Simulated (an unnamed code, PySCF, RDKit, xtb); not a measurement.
# Which structure has the formula C2H4BrCl?, part 2 of 2

Task: start from the formula C2H4BrCl, draw up candidate structures, narrow them down in stages, and characterise the one that lies lowest at 298.15 K.

xtb, the unnamed code and PySCF; isolated molecules.

**12. Free energies and the winner**

Energies in kcal/mol from c428a; G adds the thermal terms to the CCSD(T)/def2-SVP + MP2/def2-TZVPP - MP2/def2-SVP energy. The columns left of the relaxed level are at the tight-binding geometries.

| label | SMILES | spin | GFN2-xTB | HF/STO-3G | r2SCAN-D4/def2-SVP | B3LYP-D3(BJ)/def2-SVP | HF/def2-SVP | MP2/def2-SVP | CCSD(T)/def2-SVP + MP2/def2-TZVPP - MP2/def2-SVP | G | share at equilibrium | T1 |
| --- | --- | --- | --- | --- | --- | --- | --- | --- | --- | --- | --- | --- |
| c428a | ClCCBr | singlet | 0.0 | 0.0 | 0.0 | 0.0 | 0.0 | 0.0 | 0.0 | 0.0 | 73.9 % | 0.007 |
| c967 | C[C@H](Cl)Br | singlet | 0.2 | 1.9 | 0.6 | 1.1 | 3.8 | 0.5 | 1.6 | 0.9 | 15.5 % | 0.007 |
| c195 | ClCCBr | singlet | 1.8 | 1.4 | 1.5 | 1.3 | 1.8 | 1.3 | 1.6 | 1.2 | 10.6 % | 0.007 |

Lowest found: c428a, `ClCCBr`, a singlet of point group Cs. Bond lengths: C1–C2 1.512 Å, C2–Br3 1.966 Å, C1–Cl4 1.808 Å, C1–H5 1.097 Å, C1–H6 1.097 Å, C2–H7 1.096 Å, C2–H8 1.096 Å. Some angles: C1–C2–Br3 109.8°, C2–C1–Cl4 109.1°, C1–C2–H7 111.8°, C1–C2–H8 111.8°, Br3–C2–H7 106.8°, Br3–C2–H8 106.8°, C2–C1–H5 111.6°, C2–C1–H6 111.6°, Cl4–C1–H5 107.6°, Cl4–C1–H6 107.6°.

```xyz
8

C     1.2382   -0.5624   -1.3269
C     1.2188    0.9499   -1.3093
Br    3.0562    1.6394   -1.4326
Cl   -0.4582   -1.1781   -1.2129
H     1.7964   -0.9692   -0.4741
H     1.6696   -0.9501   -2.2585
H     0.7951    1.3401   -0.3763
H     0.6679    1.3592   -2.1644
```

**13. Density, orbitals and dipole (PBE0/def2-TZVPD)**

input.yaml

```yaml
crystal:
  periodic: [false, false, false]
  atoms:
    - {symbol: C, position_ang: [1.238164, -0.562358, -1.326856]}
    - {symbol: C, position_ang: [1.218839, 0.949890, -1.309291]}
    - {symbol: Br, position_ang: [3.056156, 1.639406, -1.432591]}
    - {symbol: Cl, position_ang: [-0.458185, -1.178068, -1.212880]}
    - {symbol: H, position_ang: [1.796419, -0.969176, -0.474065]}
    - {symbol: H, position_ang: [1.669581, -0.950061, -2.258505]}
    - {symbol: H, position_ang: [0.795069, 1.340075, -0.376344]}
    - {symbol: H, position_ang: [0.667904, 1.359194, -2.164368]}
basis:
  gaussian: {orbitals: def2-TZVPD}
hamiltonian: {xc: pbe0}
output: {forces: true, orbitals: {seedname: orbitals}}
```

Started as:

```
$ dft run input.yaml --threads 1 --pin off --max-ram 2610MiB --events-out events.jsonl --progress --plain --runs-dir runs
```

The program printed, shortened:

```text
Warning: RAYON_NUM_THREADS=1 ignored (pool sized by the plan → 1); use --threads N
Functional definition: PBE0
  name "PBE0"
[...]
1332 factors; their error is unknown
[...]
mean field -84694.85830889 eV, -3112.4786346150 hartree, gradient 1.2e-5 eV, S^2 0.000000; 0 other end points of the search recorded, 0 dependent functions left out
[...]
reference -84694.85836027 eV, -3112.4786365032 hartree; 34, 34 occupied and 179, 179 virtual orbitals, 1332 factors
Total energy: -84694.85836027 eV, -3112.4786365032 hartree
Atom 0 at     1.238164    -0.562358    -1.326856 Å, force     0.059987    -0.058781    -0.004915 eV/Å
Atom 1 at     1.218839     0.949890    -1.309291 Å, force    -0.124493     0.057723     0.009393 eV/Å
Atom 2 at     3.056156     1.639406    -1.432591 Å, force    -0.384169    -0.183067     0.025383 eV/Å
Atom 3 at    -0.458185    -1.178068    -1.212880 Å, force     0.469754     0.185153    -0.031381 eV/Å
Atom 4 at     1.796419    -0.969176    -0.474065 Å, force    -0.211976     0.095725    -0.216958 eV/Å
Atom 5 at     1.669581    -0.950061    -2.258505 Å, force    -0.179024     0.090764     0.246777 eV/Å
Atom 6 at     0.795069     1.340075    -0.376344 Å, force     0.168178    -0.091270    -0.250058 eV/Å
Atom 7 at     0.667904     1.359194    -2.164368 Å, force     0.201745    -0.096247     0.221759 eV/Å
Dipole moment:     0.008727     0.004403    -0.000558 e Å
```

It took 19 s on 1 thread of Arm Neoverse V1, shared host; peak memory 0.57 GiB.

**14. Frequencies after a tight-binding relaxation (GFN2-xTB)**

start.xyz

```xyz
8
c428a
C      1.238164    -0.562358    -1.326856
C      1.218839     0.949890    -1.309291
Br     3.056156     1.639406    -1.432591
Cl    -0.458185    -1.178068    -1.212880
H      1.796419    -0.969176    -0.474065
H      1.669581    -0.950061    -2.258505
H      0.795069     1.340075    -0.376344
H      0.667904     1.359194    -2.164368
```

Started as:

```
$ xtb start.xyz --gfn 2 --ohess tight
```

The program printed, shortened:

```text
* xtb version 6.7.1
[...]
          :  # basis functions                  32          :
[...]
          :  # electrons                        26          :
[...]
          :  Hamiltonian                  GFN2-xTB          :
[...]
          :  net charge                          0          :
          :  unpaired electrons                  0          :
[...]
   *** convergence criteria satisfied after 14 iterations ***
[...]
   *** GEOMETRY OPTIMIZATION CONVERGED AFTER 7 ITERATIONS ***
[...]
   *** convergence criteria satisfied after 3 iterations ***
[...]
         ::                     SUMMARY                     ::
         :::::::::::::::::::::::::::::::::::::::::::::::::::::
         :: total energy             -14.950350731626 Eh    ::
         :: gradient norm              0.000071252380 Eh/a0 ::
         :: HOMO-LUMO gap              4.994857917730 eV    ::
         ::.................................................::
         :: SCC energy               -15.041148145922 Eh    ::
         :: -> isotropic ES            0.009862392639 Eh    ::
         :: -> anisotropic ES          0.000228272282 Eh    ::
         :: -> anisotropic XC          0.001304777404 Eh    ::
         :: -> dispersion             -0.004684230344 Eh    ::
         :: repulsion energy           0.090797414296 Eh    ::
         :: add. restraining           0.000000000000 Eh    ::
         :: total charge              -0.000000000000 e     ::
         :::::::::::::::::::::::::::::::::::::::::::::::::::::
[...]
        13        2.0000           -0.4231602             -11.5148 (HOMO)
        14                         -0.2396027              -6.5199 (LUMO)
[...]
     #   Z          covCN         q      C6AA      α(0)
     1   6          3.797     0.032    20.048     6.375
     2   6          3.782     0.019    20.277     6.415
     3  35          1.002    -0.166   189.624    22.203
     4  17          0.929    -0.192   105.187    15.691
     5   1          0.925     0.078     1.997     2.210
     6   1          0.925     0.078     1.997     2.210
     7   1          0.926     0.076     2.023     2.224
     8   1          0.926     0.076     2.023     2.224
[...]
          | TOTAL ENERGY              -14.950350731666 Eh   |
          | TOTAL ENTHALPY            -14.888891945466 Eh   |
          | TOTAL FREE ENERGY         -14.925327542532 Eh   |
          | GRADIENT NORM               0.000070185041 Eh/α |
[...]
```

**15. Electronic excitations (TD-B3LYP/def2-SVPD)**

An in-house driver calls PySCF's response routines at TD-B3LYP/def2-SVPD; it has no typed input.

The program printed:

```text
coarse grid: 33896 points
cycle   1  E = -3112.5110712562  dE = -9.096e-01  |g| = 2.177e-01  |ddm| = 3.366e+00
cycle   2  E = -3112.5113475845  dE = -2.763e-04  |g| = 2.075e-01  |ddm| = 8.279e-01
cycle   3  E = -3112.5218485449  dE = -1.050e-02  |g| = 6.913e-02  |ddm| = 3.874e-01
cycle   4  E = -3112.5230188053  dE = -1.170e-03  |g| = 1.341e-02  |ddm| = 8.792e-02
cycle   5  E = -3112.5230582178  dE = -3.941e-05  |g| = 4.843e-03  |ddm| = 2.433e-02
cycle   6  E = -3112.5230649093  dE = -6.691e-06  |g| = 1.348e-03  |ddm| = 8.586e-03
final grid: 68728 points
cycle   7  E = -3112.5230264883  dE =  3.739e-07  |g| = 1.847e-03  |ddm| = 4.600e-03
cycle   8  E = -3112.5230255018  dE =  9.866e-07  |g| = 2.702e-03  |ddm| = 5.473e-03
cycle   9  E = -3112.5230273200  dE = -1.818e-06  |g| = 1.679e-04  |ddm| = 3.288e-03
cycle  10  E = -3112.5230273269  dE = -6.922e-09  |g| = 3.600e-05  |ddm| = 2.308e-04
cycle  11  E = -3112.5230273273  dE = -3.693e-10  |g| = 2.830e-06  |ddm| = 5.278e-05
converged SCF energy = -3112.5230273273

Static polarisability (au): isotropic 65.018, principal 51.492 54.312 89.250

Singlet excitations
state   eV       nm        f      main configurations
  1   5.8321    212.6   0.00089   H->L 0.98
  2   5.9095    209.8   0.01156   H-1->L 0.97
  3   6.5973    187.9   0.00171   H-2->L 0.94
  4   6.7553    183.5   0.04552   H-3->L 0.91
  5   7.0178    176.7   0.02010   H->L+1 0.97
  6   7.1103    174.4   0.03939   H-1->L+1 0.95
  7   7.3996    167.6   0.00000   H-2->L+1 0.92
  8   7.5795    163.6   0.05968   H-3->L+1 0.84

Triplet excitations (Tamm-Dancoff, eV): 5.2177 5.3010 6.1444
```

The roots found:

| excited state | energy (eV) | strength |
| --- | --- | --- |
| 1 | 5.832 | 0.0009 |
| 2 | 5.910 | 0.0116 |
| 3 | 6.597 | 0.0017 |
| 4 | 6.755 | 0.0455 |
| 5 | 7.018 | 0.0201 |
| 6 | 7.110 | 0.0394 |
| 7 | 7.400 | 0.0000 |
| 8 | 7.580 | 0.0597 |

**16. NMR shieldings (GIAO PBE0/pcSseg-1)**

An in-house driver calls PySCF's response routines at GIAO PBE0/pcSseg-1; it has no typed input.

The program printed:

```text
coarse grid: 33896 points
cycle   1  E = -3112.1069721716  dE = -1.008e+00  |g| = 6.978e-01  |ddm| = 2.501e+00
cycle   2  E = -3112.1097974994  dE = -2.825e-03  |g| = 3.866e-01  |ddm| = 5.357e-01
cycle   3  E = -3112.1227198208  dE = -1.292e-02  |g| = 1.462e-01  |ddm| = 3.991e-01
cycle   4  E = -3112.1275395917  dE = -4.820e-03  |g| = 4.159e-02  |ddm| = 1.514e-01
cycle   5  E = -3112.1278738421  dE = -3.343e-04  |g| = 5.929e-03  |ddm| = 3.491e-02
cycle   6  E = -3112.1278817823  dE = -7.940e-06  |g| = 1.519e-03  |ddm| = 8.742e-03
final grid: 68728 points
cycle   7  E = -3112.1278819281  dE =  5.070e-07  |g| = 2.114e-03  |ddm| = 3.279e-03
cycle   8  E = -3112.1278808270  dE =  1.101e-06  |g| = 3.008e-03  |ddm| = 4.391e-03
cycle   9  E = -3112.1278830635  dE = -2.236e-06  |g| = 1.597e-04  |ddm| = 2.540e-03
cycle  10  E = -3112.1278830690  dE = -5.527e-09  |g| = 2.661e-05  |ddm| = 1.413e-04
cycle  11  E = -3112.1278830692  dE = -1.760e-10  |g| = 1.992e-06  |ddm| = 2.690e-05
converged SCF energy = -3112.1278830692

GIAO shielding tensors (ppm)
atom      isotropic    diamagn.    paramagn.     s11        s22        s33       span
  0 C      133.776     246.427    -112.652    100.738    127.874    172.715     71.977
  1 C      141.393     244.298    -102.904    108.945    139.865    175.371     66.426
  2 Br    2275.337    3119.649    -844.312   1794.884   2000.593   3030.534   1235.650
  3 Cl     816.742    1147.449    -330.707    621.105    742.533   1086.588    465.483
  4 H       27.812      28.759      -0.947     21.306     29.813     32.317     11.011
  5 H       27.812      27.944      -0.132     21.306     29.814     32.317     11.011
  6 H       27.959      28.131      -0.171     21.013     28.577     34.288     13.276
  7 H       27.959      27.411       0.549     21.012     28.577     34.288     13.276
```

Isotropic shieldings, averaged over atoms that the bond graph makes equivalent (absolute, not shifts; non-relativistic, which misses 10 ppm and more beside bromine and heavier atoms):

| atoms | shielding (ppm) |
| --- | --- |
| C1 | 133.8 |
| C2 | 141.4 |
| Br3 | 2275.3 |
| Cl4 | 816.7 |
| H5, H6 | 27.81 |
| H7, H8 | 27.96 |

**17. The cation at the same geometry (PBE0/def2-TZVPD)**

input.yaml, as its differences from that of step 13:

```diff
@@ -13,3 +13,4 @@
   gaussian: {orbitals: def2-TZVPD}
-hamiltonian: {xc: pbe0}
-output: {forces: true, orbitals: {seedname: orbitals}}
+total_charge: 1
+magnetization: {spin_polarized: true, initial_magnetization: 1}
+hamiltonian: {xc: {name: PBE0}}
```

Started as:

```
$ dft run input.yaml --threads 1 --pin off --max-ram 2610MiB --events-out events.jsonl --progress --plain --runs-dir runs
```

The program printed:

```text
Warning: RAYON_NUM_THREADS=1 ignored (pool sized by the plan → 1); use --threads N
[... 2 set-up lines as earlier in the session ...]
  parameter a = 0.25
  parameter kappa = 0.804
  parameter beta = 0.06672455060314922
  exchange = (1 - a)*pbe_x(kappa = kappa, mu = beta*pi^2/3) + a*exact_x
  correlation = pbe_c(beta = beta)
1332 factors; their error is unknown
mean field evaluation 1: about -84670.8111 eV, gradient 5.2e1 eV
mean field evaluation 2: about -84640.9058 eV, gradient 8.6e1 eV
mean field evaluation 4: about -84683.9060 eV, gradient 5.2e0 eV
mean field evaluation 8: about -84684.0122 eV, gradient 1.2e0 eV
mean field evaluation 16: about -84684.3496 eV, gradient 4.0e-3 eV
mean field evaluation 32: about -84684.3507 eV, gradient 1.3e-1 eV
```

Wall time 5 min (1 thread of Arm Neoverse V1, shared host).

Time ran out before the run finished.

**18. The anion at the same geometry (PBE0/def2-TZVPD)**

input.yaml

```yaml
basis:
  gaussian: {orbitals: def2-TZVPD}
crystal:
  periodic: [false, false, false]
  atoms:
    - symbol: C
      position_ang: [1.238164, -0.562358, -1.326856]
    - symbol: C
      position_ang: [1.218839, 0.949890, -1.309291]
    - symbol: Br
      position_ang: [3.056156, 1.639406, -1.432591]
    - symbol: Cl
      position_ang: [-0.458185, -1.178068, -1.212880]
    - symbol: H
      position_ang: [1.796419, -0.969176, -0.474065]
    - symbol: H
      position_ang: [1.669581, -0.950061, -2.258505]
    - symbol: H
      position_ang: [0.795069, 1.340075, -0.376344]
    - symbol: H
      position_ang: [0.667904, 1.359194, -2.164368]
scf: {lower_state_search: "off"}
hamiltonian: {xc: {name: PBE0}}
total_charge: -1
magnetization: {spin_polarized: true, initial_magnetization: 1}
```

Started as:

```
$ dft run input.yaml --threads 1 --pin off --max-ram 2610MiB --events-out events.jsonl --progress --plain --runs-dir runs
```

The program printed, shortened:

```text
Warning: RAYON_NUM_THREADS=1 ignored (pool sized by the plan → 1); use --threads N
[... 2 set-up lines as earlier in the session ...]
[...]
1332 factors; their error is unknown
[...]
mean field -84694.27356960 eV, -3112.4571458422 hartree, gradient 2.3e-6 eV, S^2 0.751084; 0 other end points of the search recorded, 0 dependent functions left out
reference -84694.27360680 eV, -3112.4571472094 hartree; 35, 34 occupied and 178, 179 virtual orbitals, 1332 factors
Total energy: -84694.27360680 eV, -3112.4571472094 hartree
Checks for a lower state left out: stability, starts, cluster_reference, orbital_swaps, neighbouring_geometries, increment
```

It took 20 s on 1 thread of Arm Neoverse V1, shared host; peak memory 0.61 GiB.

Parent less the species with the added electron: -0.58 eV. The extra electron isn't bound at this geometry, so the number measures the basis, not the molecule.

**19. The triplet at the same geometry (PBE0/def2-TZVPD)**

input.yaml, as its differences from that of step 18:

```diff
@@ -1,3 +1 @@
-basis:
-  gaussian: {orbitals: def2-TZVPD}
 crystal:
@@ -21,5 +19,9 @@
       position_ang: [0.667904, 1.359194, -2.164368]
-scf: {lower_state_search: "off"}
-hamiltonian: {xc: {name: PBE0}}
-total_charge: -1
-magnetization: {spin_polarized: true, initial_magnetization: 1}
+basis:
+  gaussian:
+    orbitals: def2-TZVPD
+magnetization:
+  spin_polarized: true
+  initial_magnetization: 2
+hamiltonian:
+  xc: pbe0
```

Started as:

```
$ dft run input.yaml --threads 1 --pin off --max-ram 2610MiB --events-out events.jsonl --progress --plain --runs-dir runs
```

The program printed, shortened:

```text
Warning: RAYON_NUM_THREADS=1 ignored (pool sized by the plan → 1); use --threads N
[... 7 set-up lines as earlier in the session ...]
1332 factors; their error is unknown
mean field evaluation 1: about -84681.0287 eV, gradient 4.0e1 eV
mean field evaluation 2: about -84651.2363 eV, gradient 7.7e1 eV
mean field evaluation 4: about -84689.0025 eV, gradient 3.5e0 eV
mean field evaluation 8: about -84689.0859 eV, gradient 1.6e-1 eV
mean field evaluation 16: about -84689.4197 eV, gradient 1.1e-3 eV
mean field evaluation 32: about -84689.4197 eV, gradient 1.1e-5 eV
mean field evaluation 64: about -84689.3446 eV, gradient 2.8e-3 eV
mean field -84689.41974216 eV, -3112.2787709739 hartree, gradient 4.1e-6 eV, S^2 2.005627; 9 other end points of the search recorded, 0 dependent functions left out
reference -84689.41979998 eV, -3112.2787730987 hartree; 35, 33 occupied and 178, 180 virtual orbitals, 1332 factors
Total energy: -84689.41979998 eV, -3112.2787730987 hartree
```

It took 2.8 min on 1 thread of Arm Neoverse V1, shared host; peak memory 1.1 GiB.

It lies 5.44 eV above the singlet.

**20. Outcome**

This closing draws on all 2 parts.

```
                                                        quantity                                                                    value
                                          lowest structure found                                                      ClCCBr, singlet, Cs
                                                   next finalist                          C[C@H](Cl)Br, singlet, 0.9 kcal/mol higher in G
                       share at equilibrium, among the finalists                                                                   73.9 %
                                                          funnel  19 starts, 15 minima at GFN2-xTB, 7 screening runs, 3 relaxed, 3 ranked
harmonic wavenumbers, lowest and highest (B3LYP-D3(BJ)/def2-SVP)                                                        112 and 3190 cm⁻¹
                             rotational constants, same geometry                                            0.9562, 0.03189, 0.03123 cm⁻¹
                                 dipole moment (PBE0/def2-TZVPD)                                                                   0.05 D
                                   HOMO energy (PBE0/def2-TZVPD)                                                                 -8.29 eV
                                   LUMO energy (PBE0/def2-TZVPD)                                                                 -0.75 eV
                                 HOMO–LUMO gap (PBE0/def2-TZVPD)                                                                  7.54 eV
                          lowest excitation (TD-B3LYP/def2-SVPD)                                                      5.83 eV (f = 0.001)
                    strongest of the states computed, same level                                                      7.58 eV (f = 0.060)
             lowest triplet excitation, same level, Tamm-Dancoff                                                                  5.22 eV
                                      vertical electron affinity                       -0.58 eV (unbound: the value depends on the basis)
                                   vertical triplet less singlet                                                                 +5.44 eV
```

The search ends on `ClCCBr`. Its margin of 0.9 kcal/mol is inside the likely error of CCSD(T)/def2-SVP + MP2/def2-TZVPP - MP2/def2-SVP with harmonic terms (about 1.5 kcal/mol), so the order of the first two is not settled. GFN2-xTB, HF/STO-3G, r2SCAN-D4/def2-SVP, B3LYP-D3(BJ)/def2-SVP, HF/def2-SVP and MP2/def2-SVP already put its bonding pattern lowest among the structures in one piece. The search is not exhaustive (a finite list of starts, one conformer a finalist), so a lower isomer can't be ruled out. Patterns outside the rules of the enumeration were met only by chance.
